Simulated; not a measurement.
# TiTePd3: from a guess to a relaxed structure

Where does this trial cell of TiTePd3 go when cell and atoms are let free?

Computed with an electronic-structure code (DFT PBE, scalar-relativistic, plane waves, PAW, unless a step's input says otherwise).

### 1 The starting structure

It takes space group Pmmm (No. 47, orthorhombic). The conventional cell has a = 4.217 Å, b = 4.353 Å, c = 4.583 Å, α = 90.00°, β = 90.00°, γ = 90.00°. Ti (site symmetry mmm) is surrounded by 6 Pd at 2.11 to 2.29 Å. Around Te (site symmetry mmm) lie 12 Pd at 3.03 to 3.16 Å. Pd (site symmetry mmm) is surrounded by 2 Ti at 2.29 Å and 4 Te at 3.03 Å. Pd (site symmetry mmm) has 2 Ti at 2.18 Å and 4 Pd at 3.03 Å and 4 Te at 3.11 Å as nearest neighbours.

Coordinates:

```cif
data_structure
_symmetry_space_group_name_H-M 'P 1'
_symmetry_Int_Tables_number 1
_cell_length_a 4.2170
_cell_length_b 4.3530
_cell_length_c 4.5827
_cell_angle_alpha 90.000
_cell_angle_beta 90.000
_cell_angle_gamma 90.000
_cell_volume 84.12
loop_
_atom_site_label
_atom_site_type_symbol
_atom_site_fract_x
_atom_site_fract_y
_atom_site_fract_z
_atom_site_occupancy
Ti1 Ti 0.50000 0.50000 0.50000 1
Te1 Te 0.00000 0.00000 0.00000 1
Pd1 Pd 0.00000 0.50000 0.50000 1
Pd2 Pd 0.50000 0.50000 0.00000 1
Pd3 Pd 0.50000 0.00000 0.50000 1
```

A structure generator made this guess: species swapped into a database cell of TiPbO3 (Pmmm, No. 47), with Te on the Pb sites and Pd on the O sites. Lengths come from tabulated atomic sizes and are only a guess.

### 2 A first look at the guess

Contents of input.yaml:

```yaml
crystal:
  lattice:
    - [4.21699915, 0.0, 0.0]
    - [0.0, 4.35303138, 0.0]
    - [0.0, 0.0, 4.58265375]
  atoms:
    - { symbol: Ti, position: [0.5, 0.5, 0.5] }
    - { symbol: Te, position: [0.0, 0.0, 0.0] }
    - { symbol: Pd, position: [0.0, 0.5, 0.5] }
    - { symbol: Pd, position: [0.5, 0.5, 0.0] }
    - { symbol: Pd, position: [0.5, 0.0, 0.5] }
basis:
  ecutwfc: 420
kpoints:
  mp_grid: { grid: [4, 4, 4] }
hamiltonian:
  xc: pbe
scf:
  occupations: { method: gaussian, width: 0.1 }
  lower_state_search: "off"
output:
  forces: true
  stress: true
  eigenvalues: true
```

Started as:

```
$ dft run input.yaml --threads 1 --pin off --max-ram 2560MiB --backend cpu --events-out ev --progress --plain --runs-dir out
```

Output, cut to the lines that bear on the results:

```text
Warning: RAYON_NUM_THREADS=1 ignored (pool sized by the plan → 1); use --threads N
[...]
Pseudopotentials: kind: paw
Pseudopotential: Ti, paw, valence charge 12, recommended cutoff 420 eV (normal), Ti.paw
Pseudopotential: Te, paw, valence charge 16, recommended cutoff 420 eV (normal), Te.paw
Pseudopotential: Pd, paw, valence charge 18, recommended cutoff 420 eV (normal), Pd.paw
Functional definition: PBE
[...]
Crystal: 5 atoms, lattice volume = 84.123 Å³
Basis set: ecut = 420 eV, 1635 PW (Γ), exchange–correlation on 60×60×64 points (8 copies of the dense FFT grid, shifted against one another)
Bands: 50, of which v1, the nominal top of the filled ones, is band 41 counted from 1 (40 counted from 0)
Symmetry: 8 space group operations
[...]
SCF converged after 7 iterations
Free energy (F): -30394.209706 eV
[...]
E sigma→0 (E₀):  -30394.195551 eV
Entropy (-TS):   -0.028309 eV (-5.662 meV/atom)
Fermi energy:    18.121341 eV
[...]
--- Forces (eV/Å), atoms counted from 1 ---
  atom   1  Ti     0.00000000    -0.00000000     0.00000000
  atom   2  Te    -0.00000000     0.00000000     0.00000000
  atom   3  Pd     0.00000000     0.00000000     0.00000000
  atom   4  Pd     0.00000000    -0.00000000     0.00000000
  atom   5  Pd     0.00000000    -0.00000000     0.00000000
[...]
--- Stress (GPa, compression-positive) ---
       43.132864       0.000000       0.000000
        0.000000      35.369716       0.000000
        0.000000       0.000000      24.459883
  P = ⅓ Tr σ = 34.3208 GPa (343.208 kbar)
--- Band table (eV; the first three rows and the last of 27) ---
[...]
```

It took 5.8 s on 1 thread of Arm Neoverse V1, shared host; peak memory 0.4 GiB.

Read-out: pressure 34.3 GPa, largest force 0.00 eV/Å, gap on this mesh none (metal). A guess like this is first relaxed loosely on the coarse mesh.

### 3 Rough relaxation on the coarse mesh

input.yaml: that of step 2 with these lines changed.

```diff
@@ -24 +24,6 @@
   eigenvalues: true
+relax:
+  adjacent_minimum: "off"
+  f_tol: 0.04
+  max_steps: 70
+  cell: { stress_tol: 0.4 }
```

Started as:

```
$ dft run input.yaml --threads 1 --pin off --max-ram 2560MiB --backend cpu --events-out ev --progress --plain --runs-dir out
```

Output:

```text
Warning: RAYON_NUM_THREADS=1 ignored (pool sized by the plan → 1); use --threads N
Engine: dft, aarch64-unknown-linux-gnu
[... 5 set-up lines as earlier in the session ...]
  parameter kappa = 0.804
  parameter beta = 0.06672455060314922
  exchange = pbe_x(kappa = kappa, mu = beta*pi^2/3)
  correlation = pbe_c(beta = beta)
Crystal: 5 atoms, lattice volume = 84.123 Å³
Basis set: ecut = 420 eV, 1635 PW (Γ), exchange–correlation on 60×60×64 points (8 copies of the dense FFT grid, shifted against one another)
Bands: 50, of which v1, the nominal top of the filled ones, is band 41 counted from 1 (40 counted from 0)
[... 1 set-up line as earlier in the session ...]
Space group: Pmmm (ITA 47), of the structure as read, at distance tolerance 4.4e-5 Å
k-points: 27 of 64
Non-local potential: Ti, projectors of the file, l = 0: 3, l = 1: 2, l = 2: 3, l = 3: 1
Non-local potential: Te, projectors of the file, l = 0: 2, l = 1: 2, l = 2: 2, l = 3: 2
Non-local potential: Pd, projectors of the file, l = 0: 2, l = 1: 2, l = 2: 2, l = 3: 1
PAW form: soft (Blöchl's): semilocal exchange-correlation on the pseudo side does not see the compensation charge
PAW one-centre angular grid: Ti, 590 points (default); XC on 64 Gauss nodes
PAW one-centre angular grid: Te, 590 points (default); XC on 64 Gauss nodes
PAW one-centre angular grid: Pd, 590 points (default); XC on 64 Gauss nodes
Initial density: superposition of atomic densities (neutral atoms: chi_scale 0, normalization atom), corrected by the library's trained network
Initial wavefunctions: pseudopotential atomic-orbital guess
Functional: x = pbe(κ = 0.804, μ = 0.2195149727645171), c = pbe(β = 0.06672455060314922)
SCF iter   1: F=—  HF=-30394.227940 eV  |F-HF|=—  |Δ(HF+E_count)|=         —  Δρ=1.03e-2  dr2=1.55e-1  ethr=1.77e-3  ⟨swp⟩=6.1  Hψ=4958  notcnv=0
preconditioner: auto → Kerker (q_TF=auto, 2.717 Å⁻¹)  [metal: Δε(μ)=0.025 eV  Ē_g=6.953 eV  σ=0.100 eV  W_gap=0.14  n_scr=26 (ndim 8)  ℏωp=25.6 eV  f_vac=0.000  D(μ)=5.11/eV (n_scr^D=56)]
SCF iter   2: F=—  HF=-30394.216866 eV  |F-HF|=—  |Δ(HF+E_count)|=   1.11e-2  Δρ=5.77e-3  dr2=5.95e-2  ethr=1.89e-4  ⟨swp⟩=1.0  Hψ=1566  notcnv=0
SCF iter   3: F=—  HF=-30394.209879 eV  |F-HF|=—  |Δ(HF+E_count)|=   6.99e-3  Δρ=1.01e-3  dr2=5.28e-4  ethr=7.26e-5  ⟨swp⟩=1.5  Hψ=1303  notcnv=0
SCF iter   4: F=—  HF=-30394.209895 eV  |F-HF|=—  |Δ(HF+E_count)|=   1.60e-5  Δρ=2.58e-4  dr2=7.42e-5  ethr=6.44e-7  ⟨swp⟩=2.0  Hψ=1798  notcnv=0
SCF iter   5: F=—  HF=-30394.209707 eV  |F-HF|=—  |Δ(HF+E_count)|=   1.88e-4  Δρ=9.23e-5  dr2=1.15e-5  ethr=9.04e-8  ⟨swp⟩=2.1  Hψ=2029  notcnv=0
SCF iter   6: F=—  HF=-30394.209706 eV  |F-HF|=—  |Δ(HF+E_count)|=   8.55e-7  Δρ=3.11e-5  dr2=1.25e-6  ethr=1.41e-8  ⟨swp⟩=2.6  Hψ=1946  notcnv=0
SCF iter   7: F=-30394.209706 eV  HF=-30394.209706 eV  |F-HF|=1.76e-8  |Δ(HF+E_count)|=   3.00e-8  Δρ=7.86e-6  dr2=6.85e-8  ethr=1.22e-10  ⟨swp⟩=7.2  Hψ=5494  notcnv=0
SCF 1 converged in 7 iterations: F = -30394.209706 eV  dr2 = 6.85e-8
relax step   1: F+E_penalty+E_count = -30394.20970611 eV  Δ(F+E_penalty+E_count) = +0.000e0 eV  max|allowed force component| = 4.069e-28 eV/Å  Δτ_max = 0.0000 Å  P = +34.321 GPa  Ω = 84.123 Å³  (7 SCF iters, dr2 threshold 1.00e-7 eV, accepted)
Crystal: 5 atoms, lattice volume = 94.388 Å³
Basis set: ecut = 420 eV, 1847 PW (Γ), exchange–correlation on 60×60×64 points (8 copies of the dense FFT grid, shifted against one another)
Initial density: handed on by an earlier stage of this run
Initial wavefunctions: those handed on with the density
SCF iter   1: F=—  HF=-30396.112159 eV  |F-HF|=—  |Δ(HF+E_count)|=         —  Δρ=4.28e-2  dr2=3.32e0  ethr=3.10e-3  ⟨swp⟩=5.6  Hψ=4230  notcnv=0
preconditioner: auto → Kerker (q_TF=auto, 2.665 Å⁻¹)  [metal: Δε(μ)=0.038 eV  Ē_g=6.538 eV  σ=0.100 eV  W_gap=0.21  n_scr=28 (ndim 8)  ℏωp=24.2 eV  f_vac=0.000  D(μ)=2.50/eV (n_scr^D=18)]
SCF iter   2: F=—  HF=-30395.820194 eV  |F-HF|=—  |Δ(HF+E_count)|=   2.92e-1  Δρ=2.20e-2  dr2=9.69e-1  ethr=3.10e-3  ⟨swp⟩=2.0  Hψ=1735  notcnv=0  defer=44
SCF iter   3: F=—  HF=-30395.751935 eV  |F-HF|=—  |Δ(HF+E_count)|=   6.83e-2  Δρ=1.20e-2  dr2=2.02e-1  ethr=1.18e-3  ⟨swp⟩=2.0  Hψ=1782  notcnv=0  defer=44
SCF iter   4: F=—  HF=-30395.737574 eV  |F-HF|=—  |Δ(HF+E_count)|=   1.44e-2  Δρ=1.68e-3  dr2=1.53e-3  ethr=2.46e-4  ⟨swp⟩=2.0  Hψ=1599  notcnv=0  defer=46
SCF iter   5: F=—  HF=-30395.737621 eV  |F-HF|=—  |Δ(HF+E_count)|=   4.76e-5  Δρ=7.62e-4  dr2=1.11e-3  ethr=1.87e-6  ⟨swp⟩=2.0  Hψ=2285  notcnv=0  defer=46
SCF iter   6: F=—  HF=-30395.737550 eV  |F-HF|=—  |Δ(HF+E_count)|=   7.14e-5  Δρ=3.77e-4  dr2=2.94e-4  ethr=1.36e-6  ⟨swp⟩=1.0  Hψ=1291  notcnv=0  defer=46
SCF iter   7: F=—  HF=-30395.737344 eV  |F-HF|=—  |Δ(HF+E_count)|=   2.06e-4  Δρ=1.01e-4  dr2=1.96e-5  ethr=3.58e-7  ⟨swp⟩=1.1  Hψ=1306  notcnv=0  defer=46
SCF iter   8: F=—  HF=-30395.737343 eV  |F-HF|=—  |Δ(HF+E_count)|=   1.36e-6  Δρ=2.14e-5  dr2=8.06e-7  ethr=2.39e-8  ⟨swp⟩=1.2  Hψ=1296  notcnv=0  defer=46
SCF iter   9: F=-30395.737343 eV  HF=-30395.737343 eV  |F-HF|=8.27e-9  |Δ(HF+E_count)|=   3.28e-8  Δρ=4.31e-6  dr2=2.16e-8  ethr=6.10e-10  ⟨swp⟩=9.2  Hψ=5035  notcnv=0
SCF 2 converged in 9 iterations: F = -30395.737343 eV  dr2 = 2.16e-8
relax step   2: F+E_penalty+E_count = -30395.73734258 eV  Δ(F+E_penalty+E_count) = -1.528e0 eV  max|allowed force component| = 2.225e-29 eV/Å  Δτ_max = 0.0000 Å  P = +13.183 GPa  Ω = 94.388 Å³  energy of the carried Pulay correction = -4.885e-3 eV  (9 SCF iters, dr2 threshold 5.00e-7 eV, accepted)
Crystal: 5 atoms, lattice volume = 102.091 Å³
Basis set: ecut = 420 eV, 1995 PW (Γ), exchange–correlation on 60×60×64 points (8 copies of the dense FFT grid, shifted against one another)
iter 1 solved again at ethr=2.52e-3 eV; its pass at ethr=3.10e-3 eV (dr2=2.07e0 eV) is discarded
SCF iter   1: F=—  HF=-30396.346168 eV  |F-HF|=—  |Δ(HF+E_count)|=         —  Δρ=3.21e-2  dr2=2.07e0  ethr=2.52e-3  ⟨swp⟩=1.0  Hψ=5814  notcnv=0
preconditioner: auto → Kerker (q_TF=auto, 2.630 Å⁻¹)  [metal: Δε(μ)=0.044 eV  Ē_g=5.961 eV  σ=0.100 eV  W_gap=0.24  n_scr=26 (ndim 8)  ℏωp=23.2 eV  f_vac=0.000  D(μ)=2.89/eV (n_scr^D=18)]
SCF iter   2: F=—  HF=-30396.201173 eV  |F-HF|=—  |Δ(HF+E_count)|=   1.45e-1  Δρ=1.37e-2  dr2=4.17e-1  ethr=2.52e-3  ⟨swp⟩=2.0  Hψ=1552  notcnv=0
SCF iter   3: F=—  HF=-30396.171930 eV  |F-HF|=—  |Δ(HF+E_count)|=   2.92e-2  Δρ=3.95e-3  dr2=1.44e-2  ethr=5.09e-4  ⟨swp⟩=2.0  Hψ=1525  notcnv=0
SCF iter   4: F=—  HF=-30396.171794 eV  |F-HF|=—  |Δ(HF+E_count)|=   1.36e-4  Δρ=1.27e-3  dr2=2.53e-3  ethr=1.76e-5  ⟨swp⟩=2.0  Hψ=1658  notcnv=0
SCF iter   5: F=—  HF=-30396.171638 eV  |F-HF|=—  |Δ(HF+E_count)|=   1.57e-4  Δρ=6.16e-4  dr2=7.50e-4  ethr=3.09e-6  ⟨swp⟩=1.0  Hψ=1338  notcnv=0
SCF iter   6: F=—  HF=-30396.171587 eV  |F-HF|=—  |Δ(HF+E_count)|=   5.09e-5  Δρ=9.89e-5  dr2=1.71e-5  ethr=9.15e-7  ⟨swp⟩=1.0  Hψ=1338  notcnv=0
SCF iter   7: F=—  HF=-30396.171367 eV  |F-HF|=—  |Δ(HF+E_count)|=   2.20e-4  Δρ=2.03e-5  dr2=4.96e-7  ethr=6.10e-10  ⟨swp⟩=5.4  Hψ=6371  notcnv=0
SCF iter   8: F=-30396.171367 eV  HF=-30396.171367 eV  |F-HF|=1.46e-8  |Δ(HF+E_count)|=   2.54e-8  Δρ=5.16e-6  dr2=3.04e-8  ethr=6.04e-10  ⟨swp⟩=3.0  Hψ=4341  notcnv=0
SCF 3 converged in 8 iterations: F = -30396.171367 eV  dr2 = 3.04e-8
relax step   3: F+E_penalty+E_count = -30396.17136722 eV  Δ(F+E_penalty+E_count) = -4.340e-1 eV  max|allowed force component| = 5.932e-29 eV/Å  Δτ_max = 0.0000 Å  P = +3.312 GPa  Ω = 102.091 Å³  energy of the carried Pulay correction = -8.270e-3 eV  (8 SCF iters, dr2 threshold 5.00e-7 eV, accepted)
[... 12 lines left out ...]
relax step   4: F+E_penalty+E_count = -30396.21699192 eV  Δ(F+E_penalty+E_count) = -4.562e-2 eV  max|allowed force component| = 4.355e-29 eV/Å  Δτ_max = 0.0000 Å  P = -1.176 GPa  Ω = 106.627 Å³  energy of the carried Pulay correction = -1.031e-2 eV  (7 SCF iters, dr2 threshold 5.00e-7 eV, accepted)
[... 11 lines left out ...]
relax step   5: F+E_penalty+E_count = -30396.22559330 eV  Δ(F+E_penalty+E_count) = -8.601e-3 eV  max|allowed force component| = 1.672e-29 eV/Å  Δτ_max = 0.0000 Å  P = +0.069 GPa  Ω = 105.277 Å³  energy of the carried Pulay correction = -9.711e-3 eV  (6 SCF iters, dr2 threshold 5.00e-7 eV, accepted)
[... 11 lines left out ...]
relax step   6: F+E_penalty+E_count = -30396.25101214 eV  Δ(F+E_penalty+E_count) = -2.542e-2 eV  max|allowed force component| = 2.461e-29 eV/Å  Δτ_max = 0.0000 Å  P = +0.613 GPa  Ω = 105.277 Å³  stress off target by 1.02e0 GPa  SCF on the basis re-selected at this cell (its energy is not comparable with the rows above)  (6 SCF iters)
[... 13 lines left out ...]
relax step   7: F+E_penalty+E_count = -30396.25310905 eV  Δ(F+E_penalty+E_count) = -2.097e-3 eV  max|allowed force component| = 2.587e-29 eV/Å  Δτ_max = 0.0000 Å  P = +0.119 GPa  Ω = 105.899 Å³  energy of the carried Pulay correction = -1.812e-4 eV  (6 SCF iters, dr2 threshold 5.00e-7 eV, accepted)
iter 1 solved again at ethr=2.97e-8 eV; its pass at ethr=3.10e-3 eV (dr2=2.44e-5 eV) is discarded
SCF iter   1: F=—  HF=-30396.253178 eV  |F-HF|=—  |Δ(HF+E_count)|=         —  Δρ=1.32e-4  dr2=5.25e-7  ethr=2.97e-8  ⟨swp⟩=3.7  Hψ=8917  notcnv=0
preconditioner: auto → Kerker (q_TF=auto, 2.614 Å⁻¹)  [metal: Δε(μ)=0.007 eV  Ē_g=5.551 eV  σ=0.100 eV  W_gap=0.04  n_scr=26 (ndim 8)  ℏωp=22.8 eV  f_vac=0.000  D(μ)=5.73/eV (n_scr^D=56)]
SCF iter   2: F=—  HF=-30396.253233 eV  |F-HF|=—  |Δ(HF+E_count)|=   5.44e-5  Δρ=6.69e-5  dr2=1.21e-7  ethr=6.41e-10  ⟨swp⟩=2.0  Hψ=2392  notcnv=0
SCF iter   3: F=—  HF=-30396.253266 eV  |F-HF|=—  |Δ(HF+E_count)|=   3.29e-5  Δρ=6.35e-6  dr2=7.48e-9  ethr=1.48e-10  ⟨swp⟩=1.1  Hψ=1354  notcnv=0
iter 4 did not close the SCF: its close was put off for the readings that it lacked (scf_convergence_deferred on its scf_iter line)
SCF iter   4: F=-30396.253266 eV  HF=-30396.253266 eV  |F-HF|=1.24e-10  |Δ(HF+E_count)|=   2.66e-7  Δρ=1.15e-6  dr2=2.13e-9  ethr=9.12e-12  ⟨swp⟩=1.5  Hψ=1363  notcnv=0
iter 5 did not close the SCF: its close was put off for the readings that it lacked (scf_convergence_deferred on its scf_iter line)
SCF iter   5: F=-30396.253266 eV  HF=-30396.253266 eV  |F-HF|=3.64e-12  |Δ(HF+E_count)|=  6.04e-10  Δρ=3.82e-7  dr2=2.57e-10  ethr=2.60e-12  ⟨swp⟩=2.2  Hψ=1795  notcnv=0
SCF iter   6: F=-30396.253266 eV  HF=-30396.253266 eV  |F-HF|=1.09e-11  |Δ(HF+E_count)|=  1.16e-10  Δρ=1.68e-7  dr2=3.23e-11  ethr=1.00e-12  ⟨swp⟩=3.3  Hψ=4238  notcnv=0
SCF 8 converged in 6 iterations: F = -30396.253266 eV  dr2 = 3.23e-11
relax step   8: F+E_penalty+E_count = -30396.25326610 eV  Δ(F+E_penalty+E_count) = -1.570e-4 eV  max|allowed force component| = 7.005e-29 eV/Å  Δτ_max = 0.0000 Å  P = +0.114 GPa  Ω = 105.899 Å³  stress off target by 2.56e-1 GPa  SCF on the basis re-selected at this cell (its energy is not comparable with the rows above)  (6 SCF iters)
basis re-selected at this cell: Δ(F+E_penalty+E_count) = -1.570e-4 eV, ΔP = -0.005 GPa vs the last step (what re-selecting the basis moved, of the pressure what is left beyond the Pulay correction that the steps carried, after the strain that the cell walked since its last selection, with what the two solves' SCF thresholds leave and, on support functions, any second-order correction that the steps lacked; it is no measure of the basis error at this ecutwfc). This SCF's stress stands 2.56e-1 GPa from its target on what of the cell is left free (relax.cell.stress_tol is 4.00e-1 GPa) and its largest allowed force component is 7.01e-29 eV/Å (relax.f_tol is 4.00e-2 eV/Å): within both
SCF converged after 6 iterations
Free energy (F): -30396.253266 eV
Harris-Foulkes:  -30396.253266 eV  (|F-HF|=1.09e-11)
Internal energy: -30396.224642 eV  (E = F + TS)
E sigma→0 (E₀):  -30396.238954 eV
Entropy (-TS):   -0.028624 eV (-5.725 meV/atom)
Fermi energy:    13.236432 eV
--- Per-component energies (eV) ---
  E_band       = -1165.326227
  E_kinetic    = 1998.555264
  E_local      = -9327.808918  (includes V_loc(G=0)·N_el)
  E_nonlocal   = 352.543168
  E_hartree    = 4107.052733
  E_xc         = -724.914435
  E_vxc        = -856.814734  (∫ρ·V_xc dr)
  E_paw        = -16964.650612  (= ΣΔE_a)
  E_vpaw       = -1545.907039  (= ΣTr[D̂ρ^β])
  E_aug_tail   = 0.000511  (compensation charges beyond the density's cutoff)
  E_ewald      = -9837.002354
  E_smearing   = -0.028624  (= −TS)
  E_closure    = 0.000000  (closes the sum)
  Σ components = -30396.253266   (vs F -30396.253266, Δ=0.00e0)
--- Forces (eV/Å), atoms counted from 1 ---
  atom   1  Ti     0.00000000    -0.00000000     0.00000000
  atom   2  Te    -0.00000000    -0.00000000     0.00000000
  atom   3  Pd     0.00000000    -0.00000000     0.00000000
  atom   4  Pd     0.00000000    -0.00000000     0.00000000
  atom   5  Pd     0.00000000     0.00000000     0.00000000
  max |Σ_I F_I| component: 1.55e-28 eV/Å
--- Stress (GPa, compression-positive) ---
        0.255963       0.000000       0.000000
        0.000000       0.069710       0.000000
        0.000000       0.000000       0.017535
  P = ⅓ Tr σ = 0.1144 GPa (1.144 kbar)
--- Band table (eV; the first three rows and the last of 27) ---
  k-point 0: bands = ["-71.5074", "-71.4968", "-71.4931", "-44.4869", "-37.7642", "-37.7482", "-37.7437", "-37.0306", "-37.0305", "-37.0226", "-37.0215", "-37.0192", "-37.0182", "-24.0091", "-24.0088", "-24.0067", "-24.0067", "-24.0066", "-20.7775", "-20.7759", "-20.7755", "1.8894", "7.7832", "8.2168", "8.2201", "8.2321", "8.3444", "8.3623", "9.8502", "9.8570", "10.7436", "10.7475", "10.7486", "10.9674", "10.9707", "10.9796", "10.9827", "11.0268", "11.0275", "11.0297", "11.5151", "14.0899", "14.1024", "15.2828", "15.2896", "15.2915", "17.0539", "17.0572", "17.0691", "18.7972"]
  k-point 1: bands = ["-71.5073", "-71.4966", "-71.4933", "-44.4919", "-37.7641", "-37.7480", "-37.7299", "-37.0309", "-37.0303", "-37.0221", "-37.0216", "-37.0194", "-37.0187", "-24.0090", "-24.0087", "-24.0067", "-24.0067", "-24.0065", "-20.8083", "-20.7782", "-20.7767", "2.0206", "7.7886", "8.2546", "8.3590", "8.4477", "8.4586", "8.8287", "9.1079", "10.0833", "10.0903", "10.0945", "10.3238", "10.6728", "10.6766", "10.6911", "11.0271", "11.3507", "12.0875", "12.0973", "12.1865", "14.1047", "14.4058", "14.8518", "14.8605", "15.2794", "15.5638", "16.8157", "16.8349", "18.1890"]
  k-point 2: bands = ["-71.5073", "-71.4964", "-71.4936", "-44.4969", "-37.7640", "-37.7479", "-37.7162", "-37.0311", "-37.0302", "-37.0217", "-37.0216", "-37.0196", "-37.0193", "-24.0090", "-24.0085", "-24.0067", "-24.0067", "-24.0065", "-20.8411", "-20.7790", "-20.7775", "2.1656", "7.5343", "8.2943", "8.3697", "8.5645", "8.7478", "8.7559", "9.8521", "9.8533", "9.8853", "10.2918", "10.2986", "10.4326", "10.4374", "10.6318", "11.0274", "11.0610", "12.2738", "12.8916", "12.9026", "13.4625", "14.1127", "14.5532", "14.5639", "15.2677", "15.4858", "16.0819", "16.1036", "17.6037"]
  k-point 26: bands = ["-71.5071", "-71.4965", "-71.4936", "-44.5176", "-37.7372", "-37.7228", "-37.7122", "-37.0392", "-37.0385", "-37.0331", "-37.0129", "-37.0114", "-37.0086", "-24.0086", "-24.0083", "-24.0068", "-24.0068", "-24.0066", "-20.8486", "-20.8453", "-20.8444", "2.3719", "8.9002", "8.9019", "8.9082", "9.7387", "9.7420", "9.7429", "9.9855", "9.9880", "9.9887", "10.0077", "10.0192", "10.0224", "10.6707", "11.0099", "11.0106", "11.2482", "11.2482", "11.2482", "12.5360", "13.0792", "13.0795", "13.4843", "13.4851", "13.4878", "14.0740", "14.0759", "14.0827", "20.7306"]
--- Relaxed structure (6 steps of the walk, 6 accepted, 2 SCFs on fresh bases) ---
  F+E_penalty+E_count = -30396.25326610 eV   max|allowed force component| = 7.005e-29 eV/Å   (the final SCF, on the basis selected at the relaxed cell)
  cell:  # Å, volume = 105.8992 Å³
    - [4.724468480643138, 7.411414502519766e-34, 2.8730173274621882e-33]
    - [-1.0385367531480735e-37, 4.733219397383584, -6.218393382139092e-33]
    - [3.1221357086376395e-33, -6.546413582627309e-33, 4.735689374420421]
  atoms:
    - { symbol: Ti, position: [0.49999999999999994, 0.49999999999999994, 0.4999999999999999] }
    - { symbol: Te, position: [-6.341973095613301e-34, -4.987754271008258e-35, 6.588873714519077e-83] }
    - { symbol: Pd, position: [6.474346553008587e-34, 0.49999999999999994, 0.4999999999999999] }
    - { symbol: Pd, position: [0.49999999999999994, 0.49999999999999994, 4.276423536147513e-50] }
    - { symbol: Pd, position: [0.49999999999999994, -1.4182089933435124e-34, 0.4999999999999999] }
```

Run time: 58 s. Hardware: 1 thread of Arm Neoverse V1, shared host; peak memory 0.45 GiB.

Relaxation path:

| step | E - E(step 1) (eV/cell) | largest force component (eV/Å) | pressure (GPa) | volume (Å³) |
| --- | --- | --- | --- | --- |
| 1 | 0.0000 | 0.0000 | 34.32 | 84.12 |
| 2 | -1.5276 | 0.0000 | 13.18 | 94.39 |
| 3 | -1.9617 | 0.0000 | 3.31 | 102.09 |
| 4 | -2.0073 | 0.0000 | -1.18 | 106.63 |
| 5 | -2.0159 | 0.0000 | 0.07 | 105.28 |
| 6 | -2.0413 | 0.0000 | 0.61 | 105.28 |
| 7 | -2.0434 | 0.0000 | 0.12 | 105.90 |
| 8 | -2.0436 | 0.0000 | 0.11 | 105.90 |

Step 1 is the start. Steps 6, 8 each repeat the geometry before them on a plane-wave basis chosen anew, so the energy can jump there without any move.

|  | before | after | change |
| --- | --- | --- | --- |
| a (Å) | 4.217 | 4.724 | +12.0 % |
| b (Å) | 4.353 | 4.733 | +8.7 % |
| c (Å) | 4.583 | 4.736 | +3.3 % |
| volume (Å³/atom) | 16.82 | 21.18 | +25.9 % |
| shortest distance (Å) | 2.108 | 2.362 | +12.0 % |
| space group (0.01 Å) | Pmmm | P4/mmm | changed |

The run keeps the 8 symmetry operations of the start, so it could not have lowered the symmetry.

[end of part 1 of 2]
